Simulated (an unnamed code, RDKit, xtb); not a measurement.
# C3H10SSi2: which of the isomers drawn lies lowest?, part 2 of 2

A sample of isomers of C3H10SSi2 is drawn. Aim: find which of them has the lowest free energy at 298.15 K, then its properties. The sample is small against all isomers, and the most stable one of this formula need not be in it.

xtb, the unnamed code and PySCF; isolated molecules.

## Step 9: Energies at the top level

Single points at CCSD(T)/def2-SVP + MP2/def2-TZVPP - MP2/def2-SVP on the refined geometries decide the order.

c795a, CCSD(T)/def2-SVP:

Input file input.yaml:

```yaml
basis:
  gaussian: {orbitals: def2-SVP}
crystal:
  periodic: [false, false, false]
  atoms:
    - {symbol: C, position_ang: [-0.576395, -1.203898, 1.137090]}
    - {symbol: C, position_ang: [0.224345, -2.243168, 0.336882]}
    - {symbol: C, position_ang: [-0.732679, 0.163606, 0.473557]}
    - {symbol: S, position_ang: [-2.011724, 0.290755, -0.857573]}
    - {symbol: Si, position_ang: [-0.523577, -2.815238, -1.316064]}
    - {symbol: Si, position_ang: [-1.063350, -0.840522, -2.434549]}
    - {symbol: H, position_ang: [-1.577617, -1.595325, 1.389202]}
    - {symbol: H, position_ang: [-0.061213, -1.034651, 2.101346]}
    - {symbol: H, position_ang: [0.384226, -3.142944, 0.957407]}
    - {symbol: H, position_ang: [1.235309, -1.846560, 0.123967]}
    - {symbol: H, position_ang: [0.448684, -3.711474, -2.019309]}
    - {symbol: H, position_ang: [-1.791096, -3.575474, -1.077172]}
    - {symbol: H, position_ang: [-2.080216, -0.960039, -3.520641]}
    - {symbol: H, position_ang: [0.141940, -0.129948, -2.976216]}
    - {symbol: H, position_ang: [0.232803, 0.530122, 0.082879]}
    - {symbol: H, position_ang: [-1.075152, 0.902100, 1.214748]}
total_charge: 0
correlation: {method: ccsd_t, frozen_orbitals: {Si: 5, C: 1, S: 5, H: 0}}
```

On the command line:

```
dft run input.yaml --threads 2 --pin off --max-ram 5220MiB --events-out events.jsonl --progress --plain --runs-dir runs
```

Output, cut to the lines that bear on the results:

```text
Warning: RAYON_NUM_THREADS=2 ignored (pool sized by the plan → 2); use --threads N
Functional definition: HF
  name "HF"
[...]
1453 factors; integrals over basis functions are off by at most 1.2e-3 eV
[...]
mean field -29781.58007980 eV, -1094.4528812526 hartree, gradient 2.7e-6 eV, S^2 0.000000; 0 other end points of the search recorded, 0 dependent functions left out
18 core orbitals not correlated: weight in the atoms' cores, before any rotation towards them, 1.000 or more for the frozen orbitals, at most 0.000 for the correlated occupied ones
reference -29781.58007980 eV, -1094.4528812526 hartree; 18, 18 occupied and 110, 110 virtual orbitals, 1453 factors
second order -20.46149873 eV of doubles, -0.00000000 eV of singles
cycle   1  -21.99087322 eV  change    -1.5e0 eV  update   1.1e-1
[...]
cycle   8  -22.75366780 eV  change   -8.4e-6 eV  update   4.1e-5
perturbative correction -0.75076213 eV, -0.0275899992 hartree
Total energy: -29805.08450972 eV, -1095.3166531204 hartree
```

It took 33 s on 2 threads of Intel Xeon at 2.70GHz, shared host; peak memory 1.1 GiB.

## Step 10: c795a at MP2/def2-TZVPP

Changes to input.yaml since step 9:

```diff
@@ -1,3 +1 @@
-basis:
-  gaussian: {orbitals: def2-SVP}
 crystal:
@@ -21,3 +19,4 @@
     - {symbol: H, position_ang: [-1.075152, 0.902100, 1.214748]}
-total_charge: 0
-correlation: {method: ccsd_t, frozen_orbitals: {Si: 5, C: 1, S: 5, H: 0}}
+basis:
+  gaussian: {orbitals: def2-TZVPP}
+correlation: {method: mp2, frozen_orbitals: {Si: 5, C: 1, S: 5, H: 0}}
```

On the command line:

```
dft run input.yaml --threads 2 --pin off --max-ram 5220MiB --events-out events.jsonl --progress --plain --runs-dir runs
```

Output:

```text
Warning: RAYON_NUM_THREADS=2 ignored (pool sized by the plan → 2); use --threads N
Functional definition: HF
  name "HF"
  exchange = exact_x
  correlation = 0
2059 factors; integrals over basis functions are off by at most 1.1e-3 eV
mean field evaluation 1: about -29790.0225 eV, gradient 3.4e1 eV
mean field evaluation 2: about -29790.4158 eV, gradient 3.4e1 eV
mean field evaluation 4: about -29794.2998 eV, gradient 5.0e0 eV
mean field evaluation 8: about -29794.3946 eV, gradient 3.1e-1 eV
mean field -29794.39512102 eV, -1094.9238253311 hartree, gradient 6.4e-6 eV, S^2 0.000000; 0 other end points of the search recorded, 0 dependent functions left out
18 core orbitals not correlated: weight in the atoms' cores, before any rotation towards them, 1.000 or more for the frozen orbitals, at most 0.000 for the correlated occupied ones
reference -29794.39512102 eV, -1094.9238253311 hartree; 18, 18 occupied and 323, 323 virtual orbitals, 2059 factors
second order -25.57317927 eV of doubles, -0.00000000 eV of singles
Total energy: -29819.96830029 eV, -1095.8636223350 hartree
```

Wall time 21 s (2 threads of Intel Xeon at 2.70GHz, shared host); peak memory 1.4 GiB.

## Step 11: c875b at CCSD(T)/def2-SVP

Input file input.yaml:

```yaml
basis:
  gaussian: {orbitals: def2-SVP}
crystal:
  periodic: [false, false, false]
  atoms:
    - {symbol: C, position_ang: [-0.465800, 0.975972, -2.498657]}
    - {symbol: C, position_ang: [0.154023, 0.383298, -1.470328]}
    - {symbol: C, position_ang: [1.388628, 0.890515, -0.795145]}
    - {symbol: S, position_ang: [0.051046, 0.090043, 2.186355]}
    - {symbol: Si, position_ang: [1.056568, 1.550954, 0.947971]}
    - {symbol: Si, position_ang: [1.491772, -1.505944, 2.094973]}
    - {symbol: H, position_ang: [-0.076160, 1.895280, -2.951009]}
    - {symbol: H, position_ang: [-1.383999, 0.560311, -2.923015]}
    - {symbol: H, position_ang: [-0.280574, -0.531712, -1.044805]}
    - {symbol: H, position_ang: [1.850745, 1.714702, -1.369207]}
    - {symbol: H, position_ang: [2.152422, 0.094010, -0.711144]}
    - {symbol: H, position_ang: [2.351180, 1.950389, 1.581121]}
    - {symbol: H, position_ang: [0.128042, 2.714804, 0.901756]}
    - {symbol: H, position_ang: [1.142202, -2.459418, 3.183557]}
    - {symbol: H, position_ang: [1.444905, -2.218115, 0.782318]}
    - {symbol: H, position_ang: [2.875973, -0.979318, 2.294506]}
correlation: {method: ccsd_t, frozen_orbitals: {Si: 5, C: 1, S: 5, H: 0}}
```

On the command line:

```
dft run input.yaml --threads 2 --pin off --max-ram 5220MiB --events-out events.jsonl --progress --plain --runs-dir runs
```

Output, cut to the lines that bear on the results:

```text
Warning: RAYON_NUM_THREADS=2 ignored (pool sized by the plan → 2); use --threads N
Functional definition: HF
  name "HF"
[...]
1449 factors; integrals over basis functions are off by at most 1.2e-3 eV
[...]
mean field -29781.79480641 eV, -1094.4607723099 hartree, gradient 1.7e-6 eV, S^2 0.000000; 0 other end points of the search recorded, 0 dependent functions left out
18 core orbitals not correlated: weight in the atoms' cores, before any rotation towards them, 1.000 or more for the frozen orbitals, at most 0.000 for the correlated occupied ones
reference -29781.79480641 eV, -1094.4607723099 hartree; 18, 18 occupied and 110, 110 virtual orbitals, 1449 factors
second order -20.16011403 eV of doubles, -0.00000000 eV of singles
cycle   1  -21.70259180 eV  change    -1.5e0 eV  update   1.1e-1
[...]
cycle   8  -22.50046896 eV  change   -4.3e-5 eV  update   3.5e-5
perturbative correction -0.74001258 eV, -0.0271949608 hartree
Total energy: -29805.03528794 eV, -1095.3148442534 hartree
```

It took 30 s on 2 threads of Intel Xeon at 2.70GHz, shared host; peak memory 1.1 GiB.

## Step 12: The ranking

Energies in kcal/mol from c875b; G adds the thermal terms to the CCSD(T)/def2-SVP + MP2/def2-TZVPP - MP2/def2-SVP energy. The columns left of the relaxed level are at the tight-binding geometries.

| label | SMILES | spin | GFN2-xTB | HF/STO-3G | r2SCAN-D4/def2-SVP | r2SCAN-D4/def2-SVP, relaxed | HF/def2-SVP | MP2/def2-SVP | CCSD(T)/def2-SVP + MP2/def2-TZVPP - MP2/def2-SVP | G | share at equilibrium | T1 |
| --- | --- | --- | --- | --- | --- | --- | --- | --- | --- | --- | --- | --- |
| c875b | C=CC[SiH2]S[SiH3] | singlet | 0.0 | 0.0 | 0.0 | 0.0 | 0.0 | 0.0 | 0.0 | 0.0 | 100.0 % | 0.011 |
| c795a | C1C[SiH2][SiH2]SC1 | singlet | 3.9 | -36.9 | -4.9 | -4.9 | 5.0 | -2.0 | 0.8 | 6.4 | < 0.1 % | 0.011 |
| c543a | [SiH3]S[SiH2]C1CC1 | singlet | -5.5 | -6.5 | 1.9 | 2.5 | 5.5 | 1.7 | 6.0 | 7.6 | < 0.1 % | 0.010 |

Lowest found: c875b, `C=CC[SiH2]S[SiH3]`, a singlet. Bond lengths: C1–C2 1.339 Å, C2–C3 1.496 Å, C3–Si5 1.893 Å, S4–Si5 2.163 Å, S4–Si6 2.152 Å, C1–H7 1.096 Å, C1–H8 1.094 Å, C2–H9 1.099 Å, C3–H10 1.106 Å, C3–H11 1.107 Å, Si5–H12 1.495 Å, Si5–H13 1.490 Å, Si6–H14 1.489 Å, Si6–H15 1.494 Å, Si6–H16 1.494 Å. Some angles: C1–C2–C3 125.4°, C2–C3–Si5 112.9°, C3–Si5–S4 111.9°, Si5–S4–Si6 99.5°, C1–C2–H9 118.9°, C3–C2–H9 115.7°, C2–C1–H7 121.6°, C2–C1–H8 121.2°, C2–C3–H10 111.3°, C2–C3–H11 111.1°.

```xyz
16

C    -0.4658    0.9760   -2.4987
C     0.1540    0.3833   -1.4703
C     1.3886    0.8905   -0.7951
S     0.0510    0.0900    2.1864
Si    1.0566    1.5510    0.9480
Si    1.4918   -1.5059    2.0950
H    -0.0762    1.8953   -2.9510
H    -1.3840    0.5603   -2.9230
H    -0.2806   -0.5317   -1.0448
H     1.8507    1.7147   -1.3692
H     2.1524    0.0940   -0.7111
H     2.3512    1.9504    1.5811
H     0.1280    2.7148    0.9018
H     1.1422   -2.4594    3.1836
H     1.4449   -2.2181    0.7823
H     2.8760   -0.9793    2.2945
```

## Step 13: Summary of results

The summary covers parts 1 to 2.

| quantity | value |
| --- | --- |
| lowest structure found | C=CC[SiH2]S[SiH3], singlet |
| next finalist | C1C[SiH2][SiH2]SC1, singlet, 6.4 kcal/mol higher in G |
| share at equilibrium, among the finalists | 100.0 % |
| funnel | 37 starts, 37 minima at GFN2-xTB, 12 screening runs, 3 relaxed, 3 ranked |

**Reading.** The lowest structure found is `C=CC[SiH2]S[SiH3]`. Among the finalists first place is clear (6.4 kcal/mol); structures outside the list aren't covered. HF/def2-SVP already puts its bonding pattern lowest among the structures in one piece; GFN2-xTB favours the singlet [SiH3]S[SiH2]C1CC1 (c543b, not a finalist); HF/STO-3G, r2SCAN-D4/def2-SVP, r2SCAN-D4/def2-SVP, relaxed and MP2/def2-SVP favour the singlet C1C[SiH2][SiH2]SC1. 6 minima inside the window were never screened. Lowest found is not proven lowest: the search is finite, and each finalist counts with one conformer. Only 14 drawn patterns were tried, so whole families of isomers are missing, and the result ranks this sample alone.
